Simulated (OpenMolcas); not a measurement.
**Pm³⁺ among point charges: CASSCF levels and susceptibility**

Aim: the splitting of the states of Pm³⁺ in the field of 8 point charges, its lowest levels with spin-orbit coupling and its magnetic susceptibility.

Method: state-averaged CASSCF, spin-orbit coupling by RASSI with atomic mean-field integrals. Code: OpenMolcas 26.06.

### 1 The atom as given

```
Species                           : Pm³⁺ (promethium, Z = 61, 58 electrons)
Basis                             : ANO-RCC-VDZP [7s6p4d2f1g], 68 functions
Scalar Hamiltonian                : DKH2, point nucleus
Inactive shells                   : 1s 2s 2p 3s 3p 3d 4s 4p 4d 5s 5p
Active space                      : 4 electrons in 7 orbitals (4f)
Some configurations of this space : 4f4
Orbitals                          : optimised for the highest spin of each parity, averaged over all roots
```

The outer shells:

4f4
```
4f [↑ ][↑ ][↑ ][↑ ][  ][  ][  ]
```

The ion sits among 8 point charges of -2 e arranged as a hexagonal bipyramid (D6h), 2.95 Å from the ion, with the axial distance 2.891 Å.

Each step is its own input file, run in one work folder so that later steps find the files of earlier ones. Labels, J, g values, rates, χT and fits are worked out afterwards by a script from the matrices that RASSI stores. The input lists half of the charges; inversion (Group=XYZ) makes the rest.

### 2 One- and two-electron integrals

File a.inp:

```
&GATEWAY
Coord
1

Pm 0.0 0.0 0.0
Basis=ANO-RCC-VDZP
Group=XYZ
NoMove
AngMom=0.0 0.0 0.0
AMFI
XField
4 Angstrom 0
2.950000 0.000000 0.000000 -2.000000
1.475000 2.554775 0.000000 -2.000000
1.475000 -2.554775 0.000000 -2.000000
0.000000 0.000000 2.891000 -2.000000
&SEWARD
```

Log:

```text
Basis set label: PM.ANO-RCC...7S6P4D2F1G.

      Electronic valence basis set:
      ------------------
      Associated Effective Charge  61.000000 au
      Associated Actual Charge     61.000000 au
      Nuclear Model: Point charge

      Shell  nPrim  nBasis  Cartesian Spherical Contaminant
         s      25       7        X
         p      22       6        X
         d      15       4                 X
         f      11       2                 X
         g       4       1                 X
                  Relativistic Douglas-Kroll-Hess integrals:
                    - DKH order of Hamiltonian: 2
                    - DKH order of Properties : 0
                  Atomic mean-field integrals
```

### 3 Reference wave functions, quintets of even parity, 35 roots

File a.inp:

```
&RASSCF
FileOrb=start.orb
Symmetry=1
Spin=5
nActEl=4 0 0
Inactive=15 12
Ras2=0 7
CIRoot=35 35 1
SDav=35
CIMx=300
Iter=120 100
PrWF=0.3
OrbListing=Nothing
MaxOrb=0
>>> COPY $Project.JobIph JOB001
```

start.orb holds the contracted functions of the basis, ordered by shell, or the orbitals of the step before.

Log (excerpt; [...] marks lines left out):

```text
[...]
      Number of active orbitals                  7
[...]
      Spin quantum number                      2.0
[...]
      Active orbitals                            0   7
[...]
      Number of CSFs                            35
      Number of root(s) required                35
[...]
      Convergence after 10 iterations
[...]
      Natural orbitals and occupation numbers for root  1
      sym 2:   0.464630   0.535370   0.998832   0.001168   1.000000   0.464230   0.535770
      Natural orbitals and occupation numbers for root  2
      sym 2:   0.464230   0.464631   1.000000   0.001168   0.998832   0.535370   0.535770
      Natural orbitals and occupation numbers for root  3
      sym 2:   0.478061   0.499710   0.500661   0.998463   0.500661   0.499710   0.522733
::    RASSCF root number  1 Total energy: -10019.55423672
::    RASSCF root number  2 Total energy: -10019.55423672
::    RASSCF root number  3 Total energy: -10019.55404698
[...]
::    RASSCF root number 27 Total energy: -10019.44446424
::    RASSCF root number 28 Total energy: -10019.44446424
::    RASSCF root number 29 Total energy: -10019.44422095
::    RASSCF root number 30 Total energy: -10019.44410554
```

### 4 Reference wave functions, triplets of even parity, 162 roots

File a.inp:

```
&RASSCF
FileOrb=start.orb
Symmetry=1
Spin=3
nActEl=4 0 0
Inactive=15 12
Ras2=0 7
CIRoot=162 162 1
SDav=210
CIMx=300
Iter=120 100
PrWF=0.3
OrbListing=Nothing
MaxOrb=0
CIOnly
>>> COPY $Project.JobIph JOB002
```

Log (excerpt; [...] marks lines left out):

```text
[...]
      Number of active orbitals                  7
[...]
      Spin quantum number                      1.0
[...]
      Active orbitals                            0   7
[...]
      Number of CSFs                           210
      Number of root(s) required               162
[...]
      Natural orbitals and occupation numbers for root  1
      sym 2:   0.531714   0.583417   0.601427   0.556976   0.601427   0.583417   0.541622
      Natural orbitals and occupation numbers for root  2
      sym 2:   0.543066   0.581745   0.592787   0.548926   0.600345   0.599295   0.533836
      Natural orbitals and occupation numbers for root  3
      sym 2:   0.533760   0.582499   0.600348   0.592769   0.598795   0.548672   0.543157
::    RASSCF root number  1 Total energy: -10019.47136595
::    RASSCF root number  2 Total energy: -10019.47133808
::    RASSCF root number  3 Total energy: -10019.47133808
[...]
::    RASSCF root number 27 Total energy: -10019.44014718
::    RASSCF root number 28 Total energy: -10019.44014718
::    RASSCF root number 29 Total energy: -10019.43994761
::    RASSCF root number 30 Total energy: -10019.43985901
```

CIOnly: the orbitals of an earlier block are kept, and only the CI is solved.

### 5 CASSCF: singlets of even parity, 162 roots

File a.inp:

```
&RASSCF
FileOrb=start.orb
Symmetry=1
Spin=1
nActEl=4 0 0
Inactive=15 12
Ras2=0 7
CIRoot=162 162 1
SDav=196
CIMx=300
Iter=120 100
PrWF=0.3
OrbListing=Nothing
MaxOrb=0
CIOnly
>>> COPY $Project.JobIph JOB003
```

Log (excerpt; [...] marks lines left out):

```text
[...]
      Number of active orbitals                  7
[...]
      Spin quantum number                      0.0
[...]
      Active orbitals                            0   7
[...]
      Number of CSFs                           196
      Number of root(s) required               162
[...]
      Natural orbitals and occupation numbers for root  1
      sym 2:   0.379307   0.693487   0.421636   0.944438   0.421635   0.693487   0.446009
      Natural orbitals and occupation numbers for root  2
      sym 2:   0.424830   0.673488   0.878897   0.746066   0.216786   0.624333   0.435599
      Natural orbitals and occupation numbers for root  3
      sym 2:   0.516323   0.649242   0.223452   0.881490   0.729270   0.645987   0.354237
::    RASSCF root number  1 Total energy: -10019.42156206
::    RASSCF root number  2 Total energy: -10019.42152435
::    RASSCF root number  3 Total energy: -10019.42152435
[...]
::    RASSCF root number 27 Total energy: -10019.39408455
::    RASSCF root number 28 Total energy: -10019.39408455
::    RASSCF root number 29 Total energy: -10019.39287326
::    RASSCF root number 30 Total energy: -10019.39287326
```

CIOnly: the orbitals of an earlier block are kept, and only the CI is solved.

### 6 RASSI: spin-orbit coupling between the states

File a.inp:

```
&RASSI
NrOfJobIphs=3 33 106 31
1 2 3 4 5 6 7 8 9 10 11 12 13 14 15 16 17 18 19 20 21 22 23 24 25 26 27
28 29 30 31 32 33
1 2 3 4 5 6 7 8 9 10 11 12 13 14 15 16 17 18 19 20 21 22 23 24 25 26 27
28 29 30 31 32 33 34 35 36 37 38 39 40 41 42 43 44 45 46 47 48 49 50 51
52 53 54 55 56 57 58 59 60 61 62 63 64 65 66 67 68 69 70 71 72 73 74 75
76 77 78 79 80 81 82 83 84 85 86 87 88 89 90 91 92 93 94 95 96 97 98 99
100 101 102 103 104 105 106
1 2 3 4 5 6 7 8 9 10 11 12 13 14 15 16 17 18 19 20 21 22 23 24 25 26 27
28 29 30 31
IphNames
JOB001
JOB002
JOB003
EJob
SpinOrbit
DIPRint=1.0
SOCoupling=1000.0
Subsets=2
Property=9
'ANGMOM' 1 'ANGMOM' 2 'ANGMOM' 3 'MLTPL  1' 1 'MLTPL  1' 2 'MLTPL  1' 3
'AMFI' 1 'AMFI' 2 'AMFI' 3
SOProperty=3
'ANGMOM' 1 'ANGMOM' 2 'ANGMOM' 3
```

Log (excerpt; [...] marks lines left out):

```text
SPIN-FREE ENERGIES:
  (Shifted by EMIN (a.u.) =     -10019.5542367213)
 SF State       Relative EMIN(au)   Rel lowest level(eV)    D:o, cm**(-1)      L_eff
     1             0.0000000000        0.0000000000              0.0000         6.0
     2             0.0000000000        0.0000000000              0.0000         6.0
     3             0.0001897435        0.0051631835             41.6439         6.0
     4             0.0001921683        0.0052291658             42.1761         6.0
     5             0.0002131412        0.0057998686             46.7791         6.0
     6             0.0002131412        0.0057998686             46.7791         6.0
     7             0.0005158782        0.0140377601            113.2222         6.0
     8             0.0007296864        0.0198557796            160.1477         6.0
     9             0.0010348054        0.0281584899            227.1135         6.0
    10             0.0010348054        0.0281584899            227.1135         6.0
[...]
Eigenvalues of complex Hamiltonian:
   -----------------------------------
  (Shifted by EMIN (a.u.) =     -10019.5542367213)
 SO State       Relative EMIN(au)   Rel lowest level(eV)    D:o, cm**(-1)     J-value
     1            -0.0197253987        0.0000000000              0.0000         1.6
     2            -0.0197253987        0.0000000001              0.0000         1.6
     3            -0.0196964581        0.0007875135              6.3517         2.9
     4            -0.0196110083        0.0031127212             25.1058         2.9
     5            -0.0191914368        0.0145298442            117.1911         3.5
     6            -0.0191914367        0.0145298446            117.1911         3.5
     7            -0.0187435415        0.0267176946            215.4927         3.9
     8            -0.0187435415        0.0267176955            215.4927         3.9
     9            -0.0185625277        0.0316433311            255.2207         4.0
    10            -0.0125326165        0.1957255736           1578.6332         1.8
    11            -0.0125326165        0.1957255736           1578.6332         1.8
[...]
```

Time for these steps: 53 s (1 thread, shared host).

States without spin-orbit coupling:

```
  state  degeneracy  E (cm-1)  free-ion L (%)
quintet           2         0         I (100)
quintet           1        42         I (100)
quintet           1        42         I (100)
quintet           2        47         I (100)
quintet           1       113         I (100)
quintet           1       160         I (100)
quintet           2       227         I (100)
quintet           2       288         I (100)
quintet           1       310         I (100)
quintet           2     15198         F (100)
quintet           2     15211         F (100)
quintet           1     15259         F (100)
quintet           1     15311         S (100)
quintet           1     15513         F (100)
quintet           1     15541         F (100)
triplet           1     18188         K (100)
triplet           2     18194         K (100)
triplet           2     18211         K (100)
triplet           1     18235         K (100)
triplet           1     18236         K (100)
triplet           2     18262         K (100)
triplet           2     18285         K (100)
triplet           2     18295         K (100)
triplet           2     18298         K (100)
```

With spin-orbit coupling:

```tsv
E (cm-1)	Degeneracy	2S+1	J	abs mJ (%)	g
0.0	2	5	4.00	4 (100)	0.00 0.00 4.79
6.4	1	5	4.00	3 (100)	
25.1	1	5	4.00	3 (100)	
117.2	2	5	4.00	2 (100)	0.00 0.00 2.17
215.5	2	5	4.00	1 (100)	0.00 0.00 1.05
255.2	1	5	4.00	0 (100)	
1579	2	5	5.00	5 (100)	0.00 0.00 9.01
1608	2	5	5.00	4 (100)	0.00 0.00 7.08
1663	1	5	5.00	3 (100)	
1675	1	5	5.00	3 (100)	
1734	2	5	5.00	2 (100)	0.00 0.00 3.59
1779	2	5	5.00	1 (100)	0.00 0.00 1.82
1795	1	5	5.00	0 (100)	
3334	2	5	6.00	6 (100)	0.00 0.00 12.86
3355	2	5	6.00	5 (100)	0.00 0.00 10.64
3400	2	5	6.00	4 (100)	0.00 0.00 8.51
3449	1	5	6.00	3 (100)	
3459	1	5	6.00	3 (100)	
3502	2	5	6.00	2 (100)	0.00 0.00 4.31
3533	2	5	6.00	1 (100)	0.00 0.00 2.18
3544	1	5	6.00	0 (100)	
5214	2	5	7.00	7 (100)	0.00 0.00 16.49
5215	2	5	7.00	6 (100)	0.00 0.00 14.09
5248	2	5	7.00	5 (100)	0.00 0.00 11.76
```

The table of states holds 24 of 110 computed; the rest, higher up, is left out. Principal g values are given for doublets only; a zero marks a field direction without first-order Zeeman splitting.

Powder χT (cm³ K/mol): 0.77 at 2 K, 0.79 at 5 K, 0.79 at 10 K, 0.81 at 20 K, 0.85 at 50 K, 0.90 at 100 K, 0.93 at 150 K, 0.95 at 200 K, 0.97 at 250 K, 0.99 at 300 K.

Stevens parameters of the J = 4 multiplet, 255 cm⁻¹ wide (cm⁻¹): B20 = -5.069e+00, B40 = 4.377e-02, B60 = -2.764e-05, B66 = 3.825e-03.

Orbitals of the lowest block (energies include the constant potential of the surroundings):

```
shell     space  energy (hartree)  mean occupation  ⟨r²⟩ (bohr²)
   1s  inactive        -1665.0783            2.000      0.000698
   2s  inactive         -273.6249            2.000        0.0115
   2p  inactive         -244.4107            6.000       0.00920
   3s  inactive          -60.1454            2.000        0.0769
   3p  inactive          -50.7174            6.000        0.0769
   3d  inactive          -37.5730           10.000        0.0653
   4s  inactive          -11.3733            2.000         0.396
   4p  inactive           -8.1610            6.000         0.445
   4d  inactive           -3.4508           10.000         0.547
   4f      RAS2                              4.000          1.01
   5s  inactive           -0.0450            2.000          2.34
   5p  inactive            0.8589            6.000          3.00
```

### 7 Summary of results

| quantity | value |
| --- | --- |
| method | CASSCF |
| spin-free ground state | quintet, 2-fold in its orbital part |
| first state of the same spin within the active space | quintet at 41.6 cm⁻¹ |
| lowest level | 2-fold, g = 0.00, 0.00, 4.79 |
| next level | 6.4 cm⁻¹ |
| χT at 300 K | 0.99 cm³ K/mol |
| effective moment at 300 K | 2.82 μB |

In words: The spin-free ground state (quintet) comes to 100 % from free-ion I terms and keeps the highest spin of the shell. The triplets, singlets rest on orbitals optimised for another spin in at least one step, which raises them against the optimised states. Not all states of the active space went into the spin-orbit step. High states of lower spin are left out of the spin-orbit mixing, and CASSCF puts spin-flip levels too high. Point charges carry no covalency, so the field is a model and not that of real ligands.

Time and hardware: the OpenMolcas run behind this took 53 s of wall time on one thread (processor not recorded).
